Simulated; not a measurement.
**ZnGeN: what a guessed cell relaxes into**

The task: take a trial cell of ZnGeN to zero force and stress.

Computed with an electronic-structure code (DFT PBE, scalar-relativistic, plane waves, PAW, unless a step's input says otherwise).

## Step 1: The system as given

The structure is hexagonal, space group P6mm (No. 183). Conventional cell: a = 2.797 Å, b = 2.797 Å, c = 6.873 Å, α = 90.00°, β = 90.00°, γ = 120.00°. Zn (site symmetry 6mm) is surrounded by 1 Ge at 2.17 Å. Ge (site symmetry 6mm) is surrounded by 1 N at 1.69 Å. Around N (site symmetry 6mm) lie 1 Ge at 1.69 Å.

As a file:

```cif
data_structure
_symmetry_space_group_name_H-M 'P6mm'
_symmetry_Int_Tables_number 183
_cell_length_a 2.7971
_cell_length_b 2.7971
_cell_length_c 6.8729
_cell_angle_alpha 90.000
_cell_angle_beta 90.000
_cell_angle_gamma 120.000
_cell_volume 46.57
loop_
_atom_site_label
_atom_site_type_symbol
_atom_site_symmetry_multiplicity
_atom_site_Wyckoff_symbol
_atom_site_fract_x
_atom_site_fract_y
_atom_site_fract_z
_atom_site_occupancy
Zn1 Zn 1 a 0.00000 0.00000 0.49229 1
Ge1 Ge 1 a 0.00000 0.00000 0.17717 1
N1 N 1 a 0.00000 0.00000 0.93130 1
```

A structure generator made this guess: random cell by space group and Wyckoff sites (P6mm, No. 183). Its size is a rough estimate.

## Step 2: The guess as it stands, on a coarse mesh

The input, input.yaml:

```yaml
crystal:
  lattice:
    - [2.79708393, 0.0, 0.0]
    - [-1.39854197, 2.42234574, 0.0]
    - [0.0, 0.0, 6.87292001]
  atoms:
    - { symbol: Zn, position: [0.0, 0.0, 0.49228672] }
    - { symbol: Ge, position: [0.0, 0.0, 0.17717429] }
    - { symbol: "N", position: [0.0, 0.0, 0.93130292] }
basis:
  ecutwfc: 420
kpoints:
  mp_grid: { grid: [6, 6, 4] }
hamiltonian:
  xc: pbe
scf:
  occupations: { method: gaussian, width: 0.1 }
  lower_state_search: "off"
output:
  forces: true
  stress: true
  eigenvalues: true
```

Command:

```console
$ dft run input.yaml --threads 1 --pin off --max-ram 2048MiB --backend cpu --events-out ev --progress --plain --runs-dir out
```

Standard output, cut to the lines that bear on the results:

```text
[...]
SCF converged after 9 iterations
Free energy (F): -7992.896880 eV
[...]
E sigma→0 (E₀):  -7992.889473 eV
Entropy (-TS):   -0.014814 eV (-4.938 meV/atom)
Fermi energy:    7.900994 eV
[...]
--- Forces (eV/Å), atoms counted from 1 ---
  atom   1  Zn     0.00000000    -0.00000000     3.45861799
  atom   2  Ge    -0.00000000     0.00000000     0.38093632
  atom   3  N     -0.00000000     0.00000000    -3.83957874
[...]
--- Stress (GPa, compression-positive) ---
        5.601056      -0.000000       0.000000
       -0.000000       5.601056      -0.000000
        0.000000      -0.000000      39.052437
  P = ⅓ Tr σ = 16.7515 GPa (167.515 kbar)
--- Band table (eV; the first three rows and the last of 21) ---
  k-point 0: bands = ["-16.6855", "-16.5329", "-16.5329", "-16.3406", "-16.3406", "-7.8321", "-2.9488", "0.0071", "0.6907", "0.6907", "0.9822", "0.9822", "1.5897", "6.6609", "9.0225", "9.0225", "9.6910", "18.1274", "18.6860", "18.6860"]
[...]
```

Run time: 2 s. Hardware: 1 thread of Arm Neoverse V2, shared host; peak memory 0.31 GiB.

Read-out: pressure 16.8 GPa, largest force 3.84 eV/Å, gap on this mesh none (metal). A cheap, loose relaxation comes first.

## Step 3: Coarse relaxation

Edit input.yaml of step 2 so:

```diff
@@ -22 +22,6 @@
   eigenvalues: true
+relax:
+  adjacent_minimum: "off"
+  f_tol: 0.04
+  max_steps: 70
+  cell: { stress_tol: 0.4 }
```

Command:

```console
$ dft run input.yaml --threads 1 --pin off --max-ram 2048MiB --backend cpu --events-out ev --progress --plain --runs-dir out
```

Standard output:

```text
Warning: RAYON_NUM_THREADS=1 ignored (pool sized by the plan → 1); use --threads N
Engine: dft, aarch64-unknown-linux-gnu
Pseudopotentials: kind: paw
Pseudopotential: Zn, paw, valence charge 12, recommended cutoff 420 eV (normal), Zn.paw
Pseudopotential: Ge, paw, valence charge 14, recommended cutoff 420 eV (normal), Ge.paw
Pseudopotential: N, paw, valence charge 5, recommended cutoff 420 eV (normal), N.paw
Functional definition: PBE
  parameter kappa = 0.804
  parameter beta = 0.06672455060314922
  exchange = pbe_x(kappa = kappa, mu = beta*pi^2/3)
  correlation = pbe_c(beta = beta)
Crystal: 3 atoms, lattice volume = 46.567 Å³
Basis set: ecut = 420 eV, 911 PW (Γ), exchange–correlation on 40×40×96 points (8 copies of the dense FFT grid, shifted against one another)
Bands: 20, of which v1, the nominal top of the filled ones, is band 16 counted from 1 (15 counted from 0)
Symmetry: 12 space group operations
Space group: P6mm (ITA 183), of the structure as read, at distance tolerance 3.6e-5 Å
k-points: 21 of 144 (time reversal used)
Non-local potential: Zn, projectors of the file, l = 0: 2, l = 1: 2, l = 2: 3, l = 3: 1
Non-local potential: Ge, projectors of the file, l = 0: 2, l = 1: 2, l = 2: 3, l = 3: 1
Non-local potential: N, projectors of the file, l = 0: 2, l = 1: 2, l = 2: 1
PAW form: soft (Blöchl's): semilocal exchange-correlation on the pseudo side does not see the compensation charge
PAW one-centre angular grid: Zn, 590 points (default); XC on 64 Gauss nodes
PAW one-centre angular grid: Ge, 590 points (default); XC on 64 Gauss nodes
PAW one-centre angular grid: N, 110 points (default); XC on 64 Gauss nodes
Initial density: superposition of atomic densities (neutral atoms: chi_scale 0, normalization atom), corrected by the library's trained network
Initial wavefunctions: pseudopotential atomic-orbital guess
Functional: x = pbe(κ = 0.804, μ = 0.2195149727645171), c = pbe(β = 0.06672455060314922)
SCF iter   1: F=—  HF=-7992.909400 eV  |F-HF|=—  |Δ(HF+E_count)|=         —  Δρ=9.01e-3  dr2=9.12e-2  ethr=1.77e-3  ⟨swp⟩=5.4  Hψ=1963  notcnv=0
preconditioner: auto → LDOS  [insulator: Δε(μ)=0.102 eV  Ē_g=16.607 eV  σ=0.100 eV  W_gap=0.52  n_scr=4 (ndim 8)  ℏωp=30.3 eV  f_vac=0.046  D(μ)=2.95/eV (n_scr^D=36)  ε∞_Penn≈4.3  β→1.0]
SCF iter   2: F=—  HF=-7992.898894 eV  |F-HF|=—  |Δ(HF+E_count)|=   1.05e-2  Δρ=4.03e-3  dr2=1.11e-2  ethr=2.94e-4  ⟨swp⟩=2.0  Hψ=666  notcnv=0  defer=9
SCF iter   3: F=—  HF=-7992.898826 eV  |F-HF|=—  |Δ(HF+E_count)|=   6.81e-5  Δρ=3.70e-3  dr2=4.07e-3  ethr=3.58e-5  ⟨swp⟩=2.2  Hψ=708  notcnv=0  defer=9
SCF iter   4: F=—  HF=-7992.896954 eV  |F-HF|=—  |Δ(HF+E_count)|=   1.87e-3  Δρ=1.16e-3  dr2=7.80e-4  ethr=1.31e-5  ⟨swp⟩=2.0  Hψ=599  notcnv=0  defer=8
SCF iter   5: F=—  HF=-7992.896885 eV  |F-HF|=—  |Δ(HF+E_count)|=   6.87e-5  Δρ=6.44e-4  dr2=3.78e-4  ethr=2.52e-6  ⟨swp⟩=2.2  Hψ=866  notcnv=0  defer=8
SCF iter   6: F=—  HF=-7992.896856 eV  |F-HF|=—  |Δ(HF+E_count)|=   2.95e-5  Δρ=2.33e-4  dr2=3.43e-5  ethr=1.22e-6  ⟨swp⟩=1.0  Hψ=411  notcnv=0  defer=8
SCF iter   7: F=—  HF=-7992.896880 eV  |F-HF|=—  |Δ(HF+E_count)|=   2.42e-5  Δρ=5.56e-5  dr2=1.72e-6  ethr=1.11e-7  ⟨swp⟩=1.7  Hψ=431  notcnv=0  defer=8
SCF iter   8: F=—  HF=-7992.896880 eV  |F-HF|=—  |Δ(HF+E_count)|=   6.75e-8  Δρ=1.54e-5  dr2=1.15e-7  ethr=5.56e-9  ⟨swp⟩=2.0  Hψ=735  notcnv=0  defer=8
SCF iter   9: F=-7992.896880 eV  HF=-7992.896880 eV  |F-HF|=3.93e-9  |Δ(HF+E_count)|=   3.08e-8  Δρ=4.11e-6  dr2=6.08e-9  ethr=3.23e-10  ⟨swp⟩=5.3  Hψ=1603  notcnv=0
SCF 1 converged in 9 iterations: F = -7992.896880 eV  dr2 = 6.08e-9
relax step   1: F+E_penalty+E_count = -7992.89688013 eV  Δ(F+E_penalty+E_count) = +0.000e0 eV  max|allowed force component| = 3.840e0 eV/Å  Δτ_max = 0.0000 Å  P = +16.752 GPa  Ω = 46.567 Å³  (9 SCF iters, dr2 threshold 1.00e-7 eV, accepted)
Crystal: 3 atoms, lattice volume = 47.258 Å³
Basis set: ecut = 420 eV, 923 PW (Γ), exchange–correlation on 40×40×96 points (8 copies of the dense FFT grid, shifted against one another)
Initial density: handed on by an earlier stage of this run
Initial wavefunctions: those handed on with the density
iter 1 solved again at ethr=1.56e-3 eV; its pass at ethr=3.10e-3 eV (dr2=4.83e-1 eV) is discarded
SCF iter   1: F=—  HF=-7993.749718 eV  |F-HF|=—  |Δ(HF+E_count)|=         —  Δρ=2.58e-2  dr2=4.82e-1  ethr=1.56e-3  ⟨swp⟩=1.0  Hψ=2614  notcnv=0
preconditioner: auto → none  [insulator: Δε(μ)=0.203 eV  Ē_g=16.387 eV  σ=0.100 eV  W_gap=0.64  n_scr=10 (ndim 8)  ℏωp=30.1 eV  f_vac=0.002  D(μ)=2.15/eV (n_scr^D=24)  ε∞_Penn≈4.4]
SCF iter   2: F=—  HF=-7993.702672 eV  |F-HF|=—  |Δ(HF+E_count)|=   4.70e-2  Δρ=1.36e-2  dr2=2.01e-1  ethr=1.55e-3  ⟨swp⟩=3.3  Hψ=730  notcnv=0
SCF iter   3: F=—  HF=-7993.680139 eV  |F-HF|=—  |Δ(HF+E_count)|=   2.25e-2  Δρ=7.97e-3  dr2=3.19e-2  ethr=6.47e-4  ⟨swp⟩=2.0  Hψ=652  notcnv=0  defer=6
SCF iter   4: F=—  HF=-7993.677783 eV  |F-HF|=—  |Δ(HF+E_count)|=   2.36e-3  Δρ=3.24e-3  dr2=4.03e-3  ethr=1.03e-4  ⟨swp⟩=1.0  Hψ=422  notcnv=0  defer=6
SCF iter   5: F=—  HF=-7993.677513 eV  |F-HF|=—  |Δ(HF+E_count)|=   2.70e-4  Δρ=8.07e-4  dr2=1.88e-4  ethr=1.30e-5  ⟨swp⟩=2.0  Hψ=563  notcnv=0  defer=6
SCF iter   6: F=—  HF=-7993.677471 eV  |F-HF|=—  |Δ(HF+E_count)|=   4.24e-5  Δρ=2.28e-4  dr2=3.81e-5  ethr=6.07e-7  ⟨swp⟩=2.2  Hψ=542  notcnv=0  defer=6
SCF iter   7: F=—  HF=-7993.677469 eV  |F-HF|=—  |Δ(HF+E_count)|=   1.57e-6  Δρ=1.00e-4  dr2=7.74e-6  ethr=1.23e-7  ⟨swp⟩=1.0  Hψ=412  notcnv=0  defer=6
SCF iter   8: F=—  HF=-7993.677469 eV  |F-HF|=—  |Δ(HF+E_count)|=   6.10e-7  Δρ=2.30e-5  dr2=3.17e-7  ethr=2.50e-8  ⟨swp⟩=1.3  Hψ=440  notcnv=0  defer=6
SCF iter   9: F=-7993.677468 eV  HF=-7993.677468 eV  |F-HF|=2.50e-9  |Δ(HF+E_count)|=   1.09e-7  Δρ=5.22e-6  dr2=8.56e-9  ethr=9.68e-10  ⟨swp⟩=7.0  Hψ=1940  notcnv=0
SCF 2 converged in 9 iterations: F = -7993.677468 eV  dr2 = 8.56e-9
relax step   2: F+E_penalty+E_count = -7993.67746848 eV  Δ(F+E_penalty+E_count) = -7.806e-1 eV  max|allowed force component| = 2.313e0 eV/Å  Δτ_max = 0.1946 Å  P = +4.872 GPa  Ω = 47.258 Å³  energy of the carried Pulay correction = -1.132e-3 eV  (9 SCF iters, dr2 threshold 3.00e-7 eV, accepted)
Crystal: 3 atoms, lattice volume = 46.138 Å³
Basis set: ecut = 420 eV, 909 PW (Γ), exchange–correlation on 40×40×96 points (8 copies of the dense FFT grid, shifted against one another)
iter 1 solved again at ethr=1.21e-3 eV; its pass at ethr=3.10e-3 eV (dr2=3.76e-1 eV) is discarded
SCF iter   1: F=—  HF=-7994.489215 eV  |F-HF|=—  |Δ(HF+E_count)|=         —  Δρ=2.38e-2  dr2=3.77e-1  ethr=1.21e-3  ⟨swp⟩=1.2  Hψ=2906  notcnv=0
preconditioner: auto → none  [insulator: Δε(μ)=0.165 eV  Ē_g=16.460 eV  σ=0.100 eV  W_gap=0.75  n_scr=10 (ndim 8)  ℏωp=30.4 eV  f_vac=0.000  D(μ)=1.53/eV (n_scr^D=4)  ε∞_Penn≈4.4]
SCF iter   2: F=—  HF=-7994.436140 eV  |F-HF|=—  |Δ(HF+E_count)|=   5.31e-2  Δρ=9.58e-3  dr2=5.42e-2  ethr=1.21e-3  ⟨swp⟩=3.2  Hψ=693  notcnv=0
SCF iter   3: F=—  HF=-7994.429921 eV  |F-HF|=—  |Δ(HF+E_count)|=   6.22e-3  Δρ=6.00e-3  dr2=2.16e-2  ethr=1.75e-4  ⟨swp⟩=2.3  Hψ=804  notcnv=0  defer=7
SCF iter   4: F=—  HF=-7994.427985 eV  |F-HF|=—  |Δ(HF+E_count)|=   1.94e-3  Δρ=2.34e-3  dr2=3.54e-3  ethr=6.96e-5  ⟨swp⟩=1.1  Hψ=418  notcnv=0  defer=7
SCF iter   5: F=—  HF=-7994.427835 eV  |F-HF|=—  |Δ(HF+E_count)|=   1.50e-4  Δρ=5.75e-4  dr2=1.02e-4  ethr=1.14e-5  ⟨swp⟩=2.1  Hψ=507  notcnv=0  defer=7
SCF iter   6: F=—  HF=-7994.427823 eV  |F-HF|=—  |Δ(HF+E_count)|=   1.22e-5  Δρ=2.10e-4  dr2=2.22e-5  ethr=3.28e-7  ⟨swp⟩=2.4  Hψ=755  notcnv=0  defer=7
SCF iter   7: F=—  HF=-7994.427822 eV  |F-HF|=—  |Δ(HF+E_count)|=   1.24e-6  Δρ=6.33e-5  dr2=3.37e-6  ethr=7.16e-8  ⟨swp⟩=2.4  Hψ=651  notcnv=0  defer=7
SCF iter   8: F=-7994.427821 eV  HF=-7994.427821 eV  |F-HF|=4.04e-7  |Δ(HF+E_count)|=   3.32e-7  Δρ=2.46e-5  dr2=2.67e-7  ethr=9.68e-10  ⟨swp⟩=6.9  Hψ=2590  notcnv=0
SCF 3 converged in 8 iterations: F = -7994.427821 eV  dr2 = 2.67e-7
relax step   3: F+E_penalty+E_count = -7994.42782100 eV  Δ(F+E_penalty+E_count) = -7.504e-1 eV  max|allowed force component| = 2.150e0 eV/Å  Δτ_max = 0.1978 Å  P = -0.013 GPa  Ω = 46.138 Å³  energy of the carried Pulay correction = +7.121e-4 eV  (8 SCF iters, dr2 threshold 3.00e-7 eV, accepted)
[... 12 lines left out ...]
relax step   4: F+E_penalty+E_count = -7994.63570536 eV  Δ(F+E_penalty+E_count) = -2.079e-1 eV  max|allowed force component| = 2.422e0 eV/Å  Δτ_max = 0.1935 Å  P = +8.314 GPa  Ω = 44.366 Å³  energy of the carried Pulay correction = +3.725e-3 eV  (8 SCF iters, dr2 threshold 3.00e-7 eV, accepted)
[... 13 lines left out ...]
relax step   5: F+E_penalty+E_count = -7994.72752237 eV  Δ(F+E_penalty+E_count) = -9.182e-2 eV  max|allowed force component| = 1.228e0 eV/Å  Δτ_max = 0.1017 Å  P = -0.284 GPa  Ω = 46.905 Å³  energy of the carried Pulay correction = -5.562e-4 eV  (8 SCF iters, dr2 threshold 3.00e-7 eV, accepted)
[... 12 lines left out ...]
relax step   6: F+E_penalty+E_count = -7994.78588802 eV  Δ(F+E_penalty+E_count) = -5.837e-2 eV  max|allowed force component| = 5.404e-2 eV/Å  Δτ_max = 0.0916 Å  P = -0.773 GPa  Ω = 48.329 Å³  energy of the carried Pulay correction = -2.856e-3 eV  (8 SCF iters, dr2 threshold 3.00e-7 eV, accepted)
[... 10 lines left out ...]
relax step   7: F+E_penalty+E_count = -7994.79040235 eV  Δ(F+E_penalty+E_count) = -4.514e-3 eV  max|allowed force component| = 6.740e-2 eV/Å  Δτ_max = 0.0182 Å  P = +0.153 GPa  Ω = 47.475 Å³  energy of the carried Pulay correction = -1.485e-3 eV  (6 SCF iters, dr2 threshold 3.00e-7 eV, accepted)
[... 10 lines left out ...]
relax step   8: F+E_penalty+E_count = -7994.79058732 eV  Δ(F+E_penalty+E_count) = -1.850e-4 eV  max|allowed force component| = 1.057e-2 eV/Å  Δτ_max = 0.0016 Å  P = -0.058 GPa  Ω = 47.495 Å³  energy of the carried Pulay correction = -1.517e-3 eV  (6 SCF iters, dr2 threshold 3.00e-7 eV, accepted)
Basis set: ecut = 420 eV, 921 PW (Γ), exchange–correlation on 40×40×90 points (8 copies of the dense FFT grid, shifted against one another)
Initial wavefunctions: pseudopotential atomic-orbital guess (no wavefunctions were taken with the density)
iter 1 solved again at ethr=3.34e-7 eV; its pass at ethr=3.10e-3 eV (dr2=1.04e-4 eV) is discarded
SCF iter   1: F=—  HF=-7994.792783 eV  |F-HF|=—  |Δ(HF+E_count)|=         —  Δρ=1.70e-3  dr2=7.49e-5  ethr=3.34e-7  ⟨swp⟩=2.1  Hψ=2942  notcnv=0
preconditioner: auto → Kerker (q_TF=auto, 2.541 Å⁻¹)  [metal: Δε(μ)=0.093 eV  Ē_g=16.437 eV  σ=0.100 eV  W_gap=0.49  n_scr=10 (ndim 8)  ℏωp=30.0 eV  f_vac=0.000  D(μ)=2.80/eV (n_scr^D=36)]
SCF iter   2: F=—  HF=-7994.797949 eV  |F-HF|=—  |Δ(HF+E_count)|=   5.17e-3  Δρ=8.62e-4  dr2=1.16e-5  ethr=2.42e-7  ⟨swp⟩=2.0  Hψ=491  notcnv=0
SCF iter   3: F=—  HF=-7994.799724 eV  |F-HF|=—  |Δ(HF+E_count)|=   1.78e-3  Δρ=1.17e-4  dr2=4.87e-7  ethr=3.74e-8  ⟨swp⟩=2.0  Hψ=637  notcnv=0
SCF iter   4: F=—  HF=-7994.799752 eV  |F-HF|=—  |Δ(HF+E_count)|=   2.83e-5  Δρ=3.27e-5  dr2=1.91e-7  ethr=1.57e-9  ⟨swp⟩=2.0  Hψ=742  notcnv=0
SCF iter   5: F=—  HF=-7994.799753 eV  |F-HF|=—  |Δ(HF+E_count)|=   9.03e-7  Δρ=5.82e-6  dr2=1.23e-8  ethr=6.16e-10  ⟨swp⟩=2.0  Hψ=708  notcnv=0
SCF iter   6: F=—  HF=-7994.799753 eV  |F-HF|=—  |Δ(HF+E_count)|=   1.59e-8  Δρ=1.91e-6  dr2=2.21e-9  ethr=6.19e-12  ⟨swp⟩=4.2  Hψ=1483  notcnv=0
SCF iter   7: F=-7994.799753 eV  HF=-7994.799753 eV  |F-HF|=7.19e-10  |Δ(HF+E_count)|=   1.63e-9  Δρ=9.84e-7  dr2=2.05e-10  ethr=6.19e-12  ⟨swp⟩=4.0  Hψ=1462  notcnv=0
SCF 9 converged in 7 iterations: F = -7994.799753 eV  dr2 = 2.05e-10
relax step   9: F+E_penalty+E_count = -7994.79975286 eV  Δ(F+E_penalty+E_count) = -9.166e-3 eV  max|allowed force component| = 1.413e-2 eV/Å  Δτ_max = 0.0000 Å  P = +0.160 GPa  Ω = 47.495 Å³  stress off target by 2.29e-1 GPa  SCF on the basis re-selected at this cell (its energy is not comparable with the rows above)  (7 SCF iters)
basis re-selected at this cell: Δ(F+E_penalty+E_count) = -9.166e-3 eV, ΔP = +0.218 GPa vs the last step (what re-selecting the basis moved, of the pressure what is left beyond the Pulay correction that the steps carried, after the strain that the cell walked since its last selection, with what the two solves' SCF thresholds leave and, on support functions, any second-order correction that the steps lacked; it is no measure of the basis error at this ecutwfc). The dense FFT grid was sized anew with the basis: this SCF ran on 20×20×45 points, the steps before it on 20×20×48, so part of this shift can come from that change (see relax.cell in the input reference). This SCF's stress stands 2.29e-1 GPa from its target on what of the cell is left free (relax.cell.stress_tol is 4.00e-1 GPa) and its largest allowed force component is 1.41e-2 eV/Å (relax.f_tol is 4.00e-2 eV/Å): within both
SCF converged after 7 iterations
Free energy (F): -7994.799753 eV
Harris-Foulkes:  -7994.799753 eV  (|F-HF|=7.19e-10)
Internal energy: -7994.785887 eV  (E = F + TS)
E sigma→0 (E₀):  -7994.792820 eV
Entropy (-TS):   -0.013866 eV (-4.622 meV/atom)
Fermi energy:    7.757551 eV
--- Per-component energies (eV) ---
  E_band       = -126.981985
  E_kinetic    = 365.666393
  E_local      = -4213.507763  (includes V_loc(G=0)·N_el)
  E_nonlocal   = 1076.014322
  E_hartree    = 1777.772932
  E_xc         = -270.080319
  E_vxc        = -189.134693  (∫ρ·V_xc dr)
  E_paw        = -3970.658770  (= ΣΔE_a)
  E_vpaw       = -721.566093  (= ΣTr[D̂ρ^β])
  E_aug_tail   = 0.000097  (compensation charges beyond the density's cutoff)
  E_ewald      = -2759.992779
  E_smearing   = -0.013866  (= −TS)
  E_closure    = 0.000000  (closes the sum)
  Σ components = -7994.799753   (vs F -7994.799753, Δ=0.00e0)
--- Forces (eV/Å), atoms counted from 1 ---
  atom   1  Zn     0.00000000    -0.00000000     0.00677283
  atom   2  Ge     0.00000000     0.00000000     0.00735687
  atom   3  N      0.00000000     0.00000000    -0.01412445
  max |Σ_I F_I| component: 5.24e-6 eV/Å
--- Stress (GPa, compression-positive) ---
        0.228907      -0.000000       0.000000
       -0.000000       0.228907      -0.000000
        0.000000      -0.000000       0.022131
  P = ⅓ Tr σ = 0.1600 GPa (1.600 kbar)
--- Band table (eV; the first three rows and the last of 21) ---
  k-point 0: bands = ["-16.4348", "-16.4031", "-16.4031", "-16.2626", "-16.2626", "-7.1859", "-1.9357", "0.3926", "0.7636", "0.9338", "0.9338", "1.1729", "1.1729", "8.1285", "8.4456", "8.4456", "11.0259", "17.2326", "17.2326", "19.2649"]
  k-point 1: bands = ["-16.4345", "-16.4031", "-16.4031", "-16.2626", "-16.2626", "-7.1572", "-2.3632", "0.4916", "0.9338", "0.9338", "1.1717", "1.1717", "1.6610", "6.3994", "8.4576", "8.4576", "12.7032", "17.1186", "17.1186", "17.8385"]
  k-point 2: bands = ["-16.4342", "-16.4031", "-16.4031", "-16.2626", "-16.2626", "-7.1275", "-2.6747", "0.5038", "0.9338", "0.9338", "1.1704", "1.1704", "3.2082", "4.4648", "8.4688", "8.4688", "14.2793", "16.6295", "17.0114", "17.0114"]
  k-point 20: bands = ["-16.3771", "-16.3609", "-16.3609", "-16.2963", "-16.2963", "-5.5620", "0.0606", "0.8763", "0.8763", "0.9908", "0.9908", "3.1223", "5.0084", "5.0084", "5.8349", "7.2784", "7.2784", "10.8530", "11.9572", "11.9572"]
--- Relaxed structure (8 steps of the walk, 8 accepted, 1 SCFs on fresh bases) ---
  F+E_penalty+E_count = -7994.79975286 eV   max|allowed force component| = 1.413e-2 eV/Å   (the final SCF, on the basis selected at the relaxed cell)
  cell:  # Å, volume = 47.4949 Å³
    - [2.963021095402104, 3.0580080013114593e-9, -2.1953082770288013e-33]
    - [-1.4815105503493646, 2.566051539038413, 2.2971277828178585e-33]
    - [-5.394252933559323e-33, 3.403265793961406e-33, 6.246643097692642]
  atoms:
    - { symbol: Zn, position: [1.3251135845089741e-35, 2.650227164280432e-35, 0.573508549413136] }
    - { symbol: Ge, position: [1.2718541164610992e-34, 1.8551590145860255e-34, 0.1576135267286542] }
    - { symbol: N, position: [-1.4043654749119938e-34, -2.1201817310140674e-34, 0.86964185385821] }
```

It took 22 s on 1 thread of Arm Neoverse V2, shared host; peak memory 0.33 GiB.

The steps of the relaxation:

```
step  E - E(step 1) (eV/cell)  largest force component (eV/Å)  pressure (GPa)  volume (Å³)
   1                   0.0000                          3.8396           16.75        46.57
   2                  -0.7806                          2.3129            4.87        47.26
   3                  -1.5309                          2.1502           -0.01        46.14
   4                  -1.7388                          2.4220            8.31        44.37
   5                  -1.8306                          1.2277           -0.28        46.91
   6                  -1.8890                          0.0540           -0.77        48.33
   7                  -1.8935                          0.0674            0.15        47.48
   8                  -1.8937                          0.0106           -0.06        47.49
   9                  -1.9029                          0.0141            0.16        47.49
```

Step 1 is the start. Step 9 repeats the geometry before it on a plane-wave basis chosen anew for that cell, so its energy need not be comparable with the rows above.

|  | before | after | change |
| --- | --- | --- | --- |
| a (Å) | 2.797 | 2.963 | +5.9 % |
| b (Å) | 2.797 | 2.963 | +5.9 % |
| c (Å) | 6.873 | 6.247 | -9.1 % |
| volume (Å³/atom) | 15.52 | 15.83 | +2.0 % |
| shortest distance (Å) | 1.690 | 1.799 | +6.5 % |
| space group (0.01 Å) | P6mm | P6mm | same |

The run keeps the 12 symmetry operations of the start, so it could not have lowered the symmetry.

(Part 1 of 3 ends here.)
